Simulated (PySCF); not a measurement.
# BAt+: from the state search to spectroscopic constants, part 2 of 2

PySCF 2.14.0; B def2-SVP, At def2-SVP with ECP60; scalar-relativistic core potentials.

**11. HSE06 (range-separated hybrid)**

The SCF at the reference distance, 2.062 Å, printed:

```text
******** <class 'pyscf.dft.uks_symm.SymAdaptedUKS'> ********
method = SymAdaptedUKS
initial guess = minao
damping factor = 0
level_shift factor = 0
DIIS = <class 'pyscf.scf.diis.CDIIS'>
diis_start_cycle = 1
diis_space = 10
diis_damp = 0
SCF conv_tol = 1e-09
SCF conv_tol_grad = None
SCF max_cycles = 60
direct_scf = False
max_memory 909 MB (current use 290 MB)
number electrons alpha = 15  beta = 14
XC library pyscf.dft.libxc version 7.0.0
    S. Lehtola, C. Steigemann, M. J.T. Oliveira, and M. A.L. Marques.,  SoftwareX 7, 1–5 (2018)
XC functionals = HSE06
    J. Heyd, G. E. Scuseria, and M. Ernzerhof.,  J. Chem. Phys. 118, 8207 (2003)
    J. Heyd, G. E. Scuseria, and M. Ernzerhof.,  J. Chem. Phys. 124, 219906 (2006)
    A. V. Krukau, O. A. Vydrov, A. F. Izmaylov, and G. E. Scuseria.,  J. Chem. Phys. 125, 224106 (2006)
small_rho_cutoff = 0
Set gradient conv threshold to 3.16228e-05
init E= -286.859945474124
cycle= 1 E= -286.859937478834  delta_E= 8e-06  |g|= 0.00736  |ddm|= 0.0256
cycle= 2 E= -286.85967334168  delta_E= 0.000264  |g|= 0.019  |ddm|= 0.0379
cycle= 3 E= -286.85998378613  delta_E= -0.00031  |g|= 0.000757  |ddm|= 0.0268
cycle= 4 E= -286.859984157074  delta_E= -3.71e-07  |g|= 0.000108  |ddm|= 0.00136
cycle= 5 E= -286.859984168865  delta_E= -1.18e-08  |g|= 1.08e-05  |ddm|= 0.000181
cycle= 6 E= -286.859984169396  delta_E= -5.3e-10  |g|= 6.92e-06  |ddm|= 6.02e-05
Extra cycle  E= -286.859984169344  delta_E= 5.14e-11  |g|= 1.41e-05  |ddm|= 3.41e-05
converged SCF energy = -286.859984169344  <S^2> = 0.76782461  2S+1 = 2.0177459
```

Re = 2.062 Å, ωe = 732 cm⁻¹, ωexe = 4.18 cm⁻¹, αe = 0.00258 cm⁻¹, Be = 0.3792 cm⁻¹, De = 3.28 eV, μ = -2.77 D. 8.6 s of CPU time for 12 points, integrals apart.

**12. UHF (mean field)**

The SCF at the reference distance, 2.062 Å, printed:

```text
******** <class 'pyscf.scf.uhf_symm.SymAdaptedUHF'> ********
method = SymAdaptedUHF
initial guess = minao
damping factor = 0
level_shift factor = 0
DIIS = <class 'pyscf.scf.diis.CDIIS'>
diis_start_cycle = 1
diis_space = 10
diis_damp = 0
SCF conv_tol = 1e-09
SCF conv_tol_grad = None
SCF max_cycles = 60
direct_scf = False
max_memory 909 MB (current use 290 MB)
number electrons alpha = 15  beta = 14
Overwritten attributes  get_occ get_k get_hcore get_jk get_j  of <class 'pyscf.scf.uhf_symm.SymAdaptedUHF'>
<class 'pyscf.scf.uhf_symm.SymAdaptedUHF'> does not have attributes  refdm
Set gradient conv threshold to 3.16228e-05
init E= -285.612941113575
cycle= 1 E= -285.623441306116  delta_E= -0.0105  |g|= 0.038  |ddm|= 0.338
cycle= 2 E= -285.624795310229  delta_E= -0.00135  |g|= 0.0188  |ddm|= 0.11
cycle= 3 E= -285.625198976203  delta_E= -0.000404  |g|= 0.00952  |ddm|= 0.0347
cycle= 4 E= -285.625351355089  delta_E= -0.000152  |g|= 0.00245  |ddm|= 0.0333
cycle= 5 E= -285.625367139505  delta_E= -1.58e-05  |g|= 0.000804  |ddm|= 0.0105
cycle= 6 E= -285.625368869224  delta_E= -1.73e-06  |g|= 0.000325  |ddm|= 0.00342
cycle= 7 E= -285.62536918002  delta_E= -3.11e-07  |g|= 0.000105  |ddm|= 0.00147
cycle= 8 E= -285.625369211725  delta_E= -3.17e-08  |g|= 2.65e-05  |ddm|= 0.000522
cycle= 9 E= -285.625369213859  delta_E= -2.13e-09  |g|= 8.83e-06  |ddm|= 0.000123
cycle= 10 E= -285.625369214177  delta_E= -3.18e-10  |g|= 2.77e-06  |ddm|= 4.57e-05
Extra cycle  E= -285.625369214202  delta_E= -2.48e-11  |g|= 2.1e-06  |ddm|= 6.75e-06
converged SCF energy = -285.625369214202  <S^2> = 0.77523927  2S+1 = 2.025082
```

Re = 2.072 Å, ωe = 702 cm⁻¹, ωexe = 6.12 cm⁻¹, αe = 0.00323 cm⁻¹, Be = 0.3755 cm⁻¹, De = 1.91 eV, μ = -3.75 D.

**13. MP2 and coupled cluster**

Reference: UHF; core orbitals frozen: 5; virtual orbitals above 20 hartree dropped in coupled cluster: 4. MP2 keeps all virtuals, so it differs from the MP2 energy in the coupled-cluster log.

The coupled-cluster run at the reference distance, 2.062 Å, printed:

```text
******** <class 'pyscf.cc.uccsd.UCCSD'> ********
CC2 = 0
CCSD nocc = (np.int64(10), np.int64(9)), nmo = (31, 31)
frozen orbitals [[0, 1, 2, 3, 4, 36, 37, 38, 39], [0, 1, 2, 3, 4, 36, 37, 38, 39]]
max_cycle = 80
direct = 0
conv_tol = 1e-07
conv_tol_normt = 1e-05
diis_space = 8
diis_start_cycle = 0
diis_start_energy_diff = 1e+09
max_memory 909 MB (current use 315 MB)
Init t2, MP2 energy = -0.150979403571905
Init E_corr(UCCSD) = -0.150979403581
cycle = 1  E_corr(UCCSD) = -0.154026038520583  dE = -0.00304663494  norm(t1,t2) = 0.115563
cycle = 2  E_corr(UCCSD) = -0.162531137983552  dE = -0.00850509946  norm(t1,t2) = 0.0408961
cycle = 3  E_corr(UCCSD) = -0.16242634818792  dE = 0.000104789796  norm(t1,t2) = 0.0330846
cycle = 4  E_corr(UCCSD) = -0.165429626259802  dE = -0.00300327807  norm(t1,t2) = 0.0183316
cycle = 5  E_corr(UCCSD) = -0.165306682727894  dE = 0.000122943532  norm(t1,t2) = 0.00405154
cycle = 6  E_corr(UCCSD) = -0.165362157014589  dE = -5.54742867e-05  norm(t1,t2) = 0.00191459
cycle = 7  E_corr(UCCSD) = -0.165411450512754  dE = -4.92934982e-05  norm(t1,t2) = 0.00106823
cycle = 8  E_corr(UCCSD) = -0.165400969740935  dE = 1.04807718e-05  norm(t1,t2) = 0.000452559
cycle = 9  E_corr(UCCSD) = -0.165406922644367  dE = -5.95290343e-06  norm(t1,t2) = 0.000176428
cycle = 10  E_corr(UCCSD) = -0.165408224353424  dE = -1.30170906e-06  norm(t1,t2) = 7.02368e-05
cycle = 11  E_corr(UCCSD) = -0.165407557711985  dE = 6.6664144e-07  norm(t1,t2) = 2.71229e-05
cycle = 12  E_corr(UCCSD) = -0.165407285786944  dE = 2.7192504e-07  norm(t1,t2) = 9.30086e-06
cycle = 13  E_corr(UCCSD) = -0.165407322441413  dE = -3.66544692e-08  norm(t1,t2) = 3.70423e-06
UCCSD converged
E(UCCSD) = -285.7907765366435  E_corr = -0.1654073224414134
UCCSD(T) correction = -0.00937590808065474
```

Correlation energy (eV) along the bond:

```
R (Å)     MP2  SCS-MP2    CCSD  CCSD(T)     T1
1.773  -4.244   -3.934     n/a      n/a    n/a
1.856  -4.225   -3.920  -4.518   -4.751  0.022
1.938  -4.204   -3.907  -4.509   -4.753  0.024
2.000  -4.182   -3.894  -4.505   -4.755  0.025
2.062  -4.151   -3.876  -4.501   -4.756  0.027
2.124  -4.111   -3.849  -4.496   -4.754  0.029
2.206  -4.039   -3.799  -4.488   -4.743  0.032
2.309  -3.925   -3.715  -4.470   -4.716  0.036
2.433  -3.774   -3.600  -4.436   -4.661  0.038
2.598  -3.593   -3.458     n/a      n/a    n/a
```

UHF-MP2: Re = 2.046 Å, ωe = 797 cm⁻¹, ωexe = 3.90 cm⁻¹, αe = 0.00206 cm⁻¹, Be = 0.3851 cm⁻¹, De = 2.77 eV.

UHF-SCS-MP2: Re = 2.054 Å, ωe = 771 cm⁻¹, ωexe = 4.06 cm⁻¹, αe = 0.00221 cm⁻¹, Be = 0.3818 cm⁻¹, De = 2.49 eV.

UHF-CCSD: Re = 2.068 Å, ωe = 712 cm⁻¹, ωexe = 5.15 cm⁻¹, αe = 0.00296 cm⁻¹, Be = 0.3768 cm⁻¹, De = 2.20 eV.

UHF-CCSD(T): Re = 2.071 Å, ωe = 720 cm⁻¹, ωexe = 4.51 cm⁻¹, αe = 0.00268 cm⁻¹, Be = 0.3758 cm⁻¹, De = 2.43 eV.

**14. All curves**

Energy (eV) from each level's lowest point:

```
R (Å)    UHF  UHF-MP2  UHF-SCS-MP2  UHF-CCSD  UHF-CCSD(T)    PBE  PBEsol   PW91   BP86  r²SCAN   PBE0  HSE06
1.773  1.419    1.326        1.361       n/a          n/a  1.419   1.363  1.412  1.449   1.386  1.325  1.351
1.856  0.644    0.570        0.600     0.627        0.648  0.653   0.614  0.649  0.675   0.624  0.585  0.602
1.938  0.212    0.160        0.181     0.204        0.215  0.221   0.198  0.218  0.234   0.200  0.179  0.190
2.000  0.054    0.024        0.036     0.050        0.055  0.058   0.047  0.057  0.065   0.047  0.038  0.043
2.062  0.000    0.000        0.000     0.000        0.000  0.000   0.000  0.000  0.000   0.000  0.000  0.000
2.124  0.023    0.064        0.049     0.027        0.025  0.021   0.032  0.022  0.014   0.034  0.041  0.036
2.206  0.134    0.247        0.211     0.147        0.147  0.139   0.164  0.141  0.123   0.169  0.183  0.173
2.309  0.347    0.573        0.507     0.378        0.387  0.381   0.423  0.383  0.352   0.432  0.448  0.432
2.433  0.636    1.013        0.912     0.701        0.731  0.739   0.802  0.741  0.696   0.814  0.825  0.803
2.598  0.994    1.552        1.412       n/a          n/a  1.234   1.325  1.238  1.173   1.332  1.322  1.296
```

The whole job (state search and all levels along the bond) took 1.4 min on 1 thread of Arm Neoverse V1 (shared host), peak memory 0.47 GiB.

**15. Results**

What follows sums up all 2 parts.

Lowest PBE0 solution found, without spin–orbit coupling: ²Σ⁺ (doublet), unpaired electrons σ ↑. State 2 has its PBE0 minimum 1.31 eV higher. State 3 has its PBE0 minimum 2.88 eV higher. The other levels ran on the lowest alone.

```
      level  Re (Å)  ωe (cm⁻¹)  De (eV)  μ (D)
        UHF   2.072        702     1.91  -3.75
    UHF-MP2   2.046        797     2.77    n/a
UHF-SCS-MP2   2.054        771     2.49    n/a
   UHF-CCSD   2.068        712     2.20    n/a
UHF-CCSD(T)   2.071        720     2.43    n/a
        PBE   2.074        714     3.64  -2.54
     PBEsol   2.065        727     3.79  -2.59
       PW91   2.073        714     3.67  -2.55
       BP86   2.080        704     3.46  -2.67
     r²SCAN   2.064        735     3.55  -2.77
       PBE0   2.058        737     3.27  -2.77
      HSE06   2.062        732     3.28  -2.77
```

De is counted to B+ + At in their ground configurations. A positive dipole points from B to At; in an ion it is taken about the centre of mass and does not tell which atom is negative.

Differences from CCSD(T) in the same basis:

```
      level  Re (mÅ)  ωe (%)
        UHF       +1    -2.4
    UHF-MP2      -25   +10.7
UHF-SCS-MP2      -16    +7.2
   UHF-CCSD       -3    -1.1
        PBE       +3    -0.8
     PBEsol       -6    +1.0
       PW91       +2    -0.8
       BP86       +9    -2.2
     r²SCAN       -6    +2.1
       PBE0      -13    +2.4
      HSE06       -9    +1.7
```

Time per point (s) on 1 thread of Arm Neoverse V1, shared host (CPU time, shared integrals of 0.093 s apart; correlated levels include their reference; CCSD comes with the CCSD(T) run); the times are rough: UHF 0.082, UHF-MP2 0.13, UHF-SCS-MP2 0.13, PBE 0.47, PBEsol 0.36, PW91 0.37, BP86 0.35, r²SCAN 0.7, PBE0 0.71, HSE06 0.72; the reference 2.4.

Cheap and still within 10 mÅ and 2.5 % of CCSD(T): UHF (0.082 s), against 2.4 s for the dearest run.

What this shows: Judged by CCSD(T) in the same basis: best bond length UHF (+1 mÅ), worst UHF-MP2 (-25 mÅ); best wavenumber PBE and PW91 (-0.8 %), worst UHF-MP2 (+10.7 %). CCSD(T) in a basis this small is itself some way from its limit, more so than the functionals. Among the levels with a De in the table, it runs from 1.91 eV (UHF) to 3.79 eV (PBEsol).

Correlated steps freeze 5 core orbitals. Spin–orbit coupling is left out, which matters for elements this heavy, above all for dissociation energies. With spin–orbit coupling the term label itself may not hold.
